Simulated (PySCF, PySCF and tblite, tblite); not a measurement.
# C₈H₉N: a path driven as pyramidal inversion, and NMR exchange, part 2 of 2

PySCF and tblite. Atoms count from 0. Earlier steps stand in the parts before.

## (9) Shieldings, start: PBE0/6-31++G**

The job: settings as JSON, then the geometry in Å.

```
{"job": {"kind": "nmr", "xc": "PBE0", "basis": "6-31++G**", "pop": false}, "charge": 0, "multiplicity": 1}
C     -1.325872    -3.038362    -1.163569
C     -0.600363    -2.322230    -2.101434
C     -0.082809    -1.080978    -1.786440
C     -0.287943    -0.538168    -0.519087
N      0.151706     0.746014    -0.228092
C      1.495595     1.202247    -0.426560
C      0.915139     1.092859     0.933947
C     -1.022498    -1.259707     0.420464
C     -1.535561    -2.500298     0.095518
H     -1.725986    -4.009840    -1.412354
H     -0.433457    -2.735224    -3.085824
H      0.481480    -0.518163    -2.515888
H      1.596092     2.176195    -0.887153
H      2.251664     0.482072    -0.722532
H      0.597993     1.988129     1.452346
H      1.268628     0.296815     1.581422
H     -1.186241    -0.835416     1.400522
H     -2.101076    -3.053117     0.831810
```

Output:

```text
coarse grid: 15336 points
cycle   1  E = -364.5966807101  dE =  1.732e+00  |g| = 3.864e-01  |ddm| = 1.156e+01
cycle   2  E = -364.5945309485  dE =  2.150e-03  |g| = 4.109e-01  |ddm| = 1.377e+01
cycle   3  E = -364.6400707716  dE = -4.554e-02  |g| = 6.501e-02  |ddm| = 6.192e+00
cycle   4  E = -364.6406916566  dE = -6.209e-04  |g| = 4.627e-02  |ddm| = 1.252e+00
cycle   5  E = -364.6412795786  dE = -5.879e-04  |g| = 6.931e-03  |ddm| = 7.307e-01
cycle   6  E = -364.6412892933  dE = -9.715e-06  |g| = 2.604e-03  |ddm| = 6.940e-02
final grid: 149008 points
cycle   7  E = -364.5610152726  dE = -4.461e-05  |g| = 8.475e-03  |ddm| = 4.993e-01
cycle   8  E = -364.5610086991  dE =  6.573e-06  |g| = 1.016e-02  |ddm| = 3.562e-01
cycle   9  E = -364.5610348320  dE = -2.613e-05  |g| = 1.661e-03  |ddm| = 2.039e-01
cycle  10  E = -364.5610354686  dE = -6.366e-07  |g| = 3.526e-04  |ddm| = 1.774e-02
cycle  11  E = -364.5610354970  dE = -2.845e-08  |g| = 1.199e-04  |ddm| = 2.608e-03
cycle  12  E = -364.5610355007  dE = -3.665e-09  |g| = 3.659e-05  |ddm| = 1.387e-03
cycle  13  E = -364.5610355011  dE = -3.458e-10  |g| = 9.083e-06  |ddm| = 2.533e-04
converged SCF energy = -364.5610355011

GIAO shielding tensors (ppm)
atom      isotropic    diamagn.    paramagn.     s11        s22        s33       span
  0 C       82.269     258.502    -176.233    -12.424     71.658    187.573    199.996
  1 C       73.383     268.081    -194.698    -26.584     61.073    185.661    212.244
  2 C       83.148     268.827    -185.679     -1.923     72.972    178.396    180.319
  3 C       49.725     267.163    -217.438    -25.062     17.960    156.279    181.341
  4 N      217.052     325.878    -108.826    135.878    221.455    293.823    157.945
  5 C      172.071     260.761     -88.691    129.972    181.822    204.418     74.447
  6 C      172.081     258.602     -86.521    129.988    181.827    204.429     74.441
  7 C       83.164     269.950    -186.787     -1.881     72.974    178.398    180.279
  8 C       73.368     267.663    -194.295    -26.616     61.076    185.644    212.260
  9 H       24.715      24.132       0.584     21.372     25.411     27.363      5.991
 10 H       24.254      27.879      -3.625     20.860     24.413     27.489      6.629
 11 H       24.632      31.276      -6.644     20.515     23.309     30.071      9.556
 12 H       29.612      31.905      -2.293     24.192     25.572     39.072     14.880
 13 H       29.955      34.095      -4.141     25.811     27.997     36.056     10.245
 14 H       29.612      31.730      -2.118     24.188     25.575     39.073     14.885
 15 H       29.954      33.825      -3.871     25.809     27.997     36.056     10.247
 16 H       24.633      32.962      -8.329     20.516     23.313     30.071      9.555
 17 H       24.253      29.265      -5.012     20.859     24.413     27.488      6.630
```

It took 27 s on 1 thread of Intel Xeon 6975P-C, shared host; peak memory 0.94 GiB.

This run: HOMO -5.98 eV, LUMO -0.07 eV; dipole 1.49 D.

## (10) Single-point energy, saddle of leg 1: PBE0/6-31++G**

The job: settings as JSON, then the geometry in Å.

```
{"job": {"kind": "sp", "xc": "PBE0", "basis": "6-31++G**", "pop": false}, "charge": 0, "multiplicity": 1}
C     -1.455754    -2.227147    -0.800532
C     -0.621797    -1.577835    -1.697072
C      0.104749    -0.471407    -1.308663
C      0.004319     0.006668     0.002382
N      0.710982     1.087730     0.390985
C      1.626425     2.095903     0.045958
C      1.040787     1.984545     1.420752
C     -0.838331    -0.650762     0.905273
C     -1.557181    -1.755741     0.498839
H     -2.021241    -3.092332    -1.111504
H     -0.536502    -1.938419    -2.712295
H      0.755637     0.036824    -2.005210
H      1.285770     2.894963    -0.607266
H      2.664776     1.813854    -0.107393
H      0.289334     2.705498     1.731868
H      1.668341     1.624391     2.231739
H     -0.915305    -0.280956     1.917418
H     -2.205007    -2.255777     1.204722
```

Output:

```text
coarse grid: 15336 points
cycle   1  E = -364.5774673453  dE =  1.813e+00  |g| = 4.030e-01  |ddm| = 1.286e+01
cycle   2  E = -364.5632490769  dE =  1.422e-02  |g| = 4.759e-01  |ddm| = 8.348e+00
cycle   3  E = -364.6253738052  dE = -6.212e-02  |g| = 8.528e-02  |ddm| = 4.150e+00
cycle   4  E = -364.6268076012  dE = -1.434e-03  |g| = 4.674e-02  |ddm| = 4.822e-01
cycle   5  E = -364.6273698959  dE = -5.623e-04  |g| = 7.382e-03  |ddm| = 2.886e-01
cycle   6  E = -364.6273819350  dE = -1.204e-05  |g| = 2.378e-03  |ddm| = 4.621e-02
cycle   7  E = -364.6273833039  dE = -1.369e-06  |g| = 4.198e-04  |ddm| = 1.114e-02
final grid: 149008 points
cycle   8  E = -364.5466956946  dE = -4.497e-05  |g| = 8.270e-03  |ddm| = 5.466e-01
cycle   9  E = -364.5466928613  dE =  2.833e-06  |g| = 9.155e-03  |ddm| = 1.529e-01
cycle  10  E = -364.5467147805  dE = -2.192e-05  |g| = 1.199e-03  |ddm| = 8.414e-02
cycle  11  E = -364.5467150718  dE = -2.913e-07  |g| = 3.734e-04  |ddm| = 4.274e-03
cycle  12  E = -364.5467151016  dE = -2.972e-08  |g| = 1.021e-04  |ddm| = 1.959e-03
cycle  13  E = -364.5467151039  dE = -2.365e-09  |g| = 4.439e-05  |ddm| = 5.134e-04
cycle  14  E = -364.5467151045  dE = -5.525e-10  |g| = 7.444e-06  |ddm| = 2.905e-04
converged SCF energy = -364.5467151045
```

It took 13 s on 1 thread of Intel Xeon 6975P-C, shared host; peak memory 0.7 GiB.

This run: HOMO -5.42 eV, LUMO -0.05 eV; dipole 2.14 D.

## (11) Second level: PBE0/6-31++G** + D3(BJ)

The job: settings as JSON, then the geometry in Å.

```
{"job": {"smiles": "c1ccc(N2CC2)cc1", "charge": 0, "mult": 1, "motion": "inversion", "what": "nitrogen in a small ring", "atoms": [4], "drives": [{"terms": [["t", [6, 3, 5, 4], 0.3333333333333333], ["t", [3, 5, 6, 4], 0.3333333333333333], ["t", [5, 6, 3, 4], 0.3333333333333333]], "neg": true, "n": 8}], "study": "path", "level": {"kind": "nmr", "xc": "PBE0", "basis": "6-31++G**", "wide": true}, "fields": [90, 100, 250], "first": 2, "seed": 814, "kind": "pathvar"}, "charge": 0, "multiplicity": 1}
C     -1.325872    -3.038362    -1.163569
C     -0.600363    -2.322230    -2.101434
C     -0.082809    -1.080978    -1.786440
C     -0.287943    -0.538168    -0.519087
N      0.151706     0.746014    -0.228092
C      1.495595     1.202247    -0.426560
C      0.915139     1.092859     0.933947
C     -1.022498    -1.259707     0.420464
C     -1.535561    -2.500298     0.095518
H     -1.725986    -4.009840    -1.412354
H     -0.433457    -2.735224    -3.085824
H      0.481480    -0.518163    -2.515888
H      1.596092     2.176195    -0.887153
H      2.251664     0.482072    -0.722532
H      0.597993     1.988129     1.452346
H      1.268628     0.296815     1.581422
H     -1.186241    -0.835416     1.400522
H     -2.101076    -3.053117     0.831810
```

Output:

```text
stationary points (kcal/mol above the start)
  n  kind          group   xTB      DFT    lowest mode
  0  minimum      Cs       0.00     0.00      87.2
  1  saddle       C2v      5.75     9.26    -240.1
  2  minimum      Cs       0.00     0.00      87.7

GFN2-xTB energies: T/K, barrier G, reaction G (kcal/mol), k forward, k back (1/s)
 150.00     5.17    -0.00   9.07e+04   9.04e+04
 200.00     5.20    -0.00   8.66e+06   8.64e+06
 250.00     5.24    -0.00   1.38e+08   1.38e+08
 298.15     5.28    -0.00   8.38e+08   8.37e+08
 350.00     5.34    -0.00    3.4e+09   3.39e+09
 400.00     5.40    -0.00   9.36e+09   9.35e+09
 500.00     5.55    -0.00   3.91e+10   3.91e+10

revPBE/pcSseg-1 + D3(BJ) energies: T/K, barrier G, reaction G (kcal/mol), k forward, k back (1/s)
 150.00     7.94    -0.00       8.38       8.34
 200.00     7.97    -0.00   8.16e+03   8.14e+03
 250.00     8.01    -0.00   5.23e+05   5.22e+05
 298.15     8.05    -0.00   7.83e+06   7.81e+06
 350.00     8.10    -0.00   6.34e+07   6.33e+07
 400.00     8.17    -0.00   2.87e+08   2.87e+08
 500.00     8.32    -0.00   2.41e+09   2.41e+09

PBE0/6-31++G** + D3(BJ) energies: T/K, barrier G, reaction G (kcal/mol), k forward, k back (1/s)
 150.00     8.68    -0.00      0.696      0.693
 200.00     8.71    -0.00   1.26e+03   1.26e+03
 250.00     8.75    -0.00   1.18e+05   1.17e+05
 298.15     8.79    -0.00   2.24e+06   2.23e+06
 350.00     8.85    -0.00   2.18e+07   2.18e+07
 400.00     8.91    -0.00   1.13e+08   1.13e+08
 500.00     9.06    -0.00   1.14e+09   1.14e+09
```

Run time: 1.8 min. Hardware: 1 thread of Intel Xeon 6975P-C, shared host; peak memory 0.94 GiB. This counts the runs that the step sums up.

Barriers by level (kcal/mol; entropies in cal/(mol K)). Zero-point and thermal terms come from xTB in every row. ΔG‡ leaves symmetry out; the rate counts one path; effective ΔG‡, where given, is the barrier that would give that rate by Eyring's equation alone:

```csv
level,ΔE‡,with zero-point,ΔH‡,ΔS‡,ΔG‡ (298 K),ΔE of reaction,k at 298 K (1/s),effective ΔG‡
GFN2-xTB,5.75,5.13,4.89,-1.3,5.28,0.00,8.4e+08,5.28
revPBE/pcSseg-1 + D3(BJ),8.52,7.90,7.66,-1.3,8.05,0.00,7.8e+06,8.05
PBE0/6-31++G** + D3(BJ),9.26,8.64,8.40,-1.3,8.79,0.00,2.2e+06,8.79
```

## (12) Outcome

The summary covers parts 1 to 2.

| quantity | value |
| --- | --- |
| barrier (revPBE/pcSseg-1 + D3(BJ)) | ΔE‡ 8.5, ΔG‡(298 K) 8.1 kcal/mol |
| barrier (GFN2-xTB) | ΔE‡ 5.8 kcal/mol |
| rate at 298 K | 7.8e+06 s⁻¹ |
| end of the path | the start, renumbered or mirrored |
| coalescence of ¹H H12 | 170 K at 250 MHz |

DFT puts the top 8.5 kcal/mol above the start (xTB: 5.8); the rate from the DFT barrier is 7.8e+06 s⁻¹ at 298 K. An error of 1.4 kcal/mol changes that rate tenfold. The ¹H lines of H12 and its partners, 100 Hz apart at 250 MHz, merge at 170 K, so by this path alone the exchange at 298 K is fast for them; other paths were not followed. PBE0/6-31++G** + D3(BJ) moves the barrier from 8.5 to 9.3 kcal/mol.
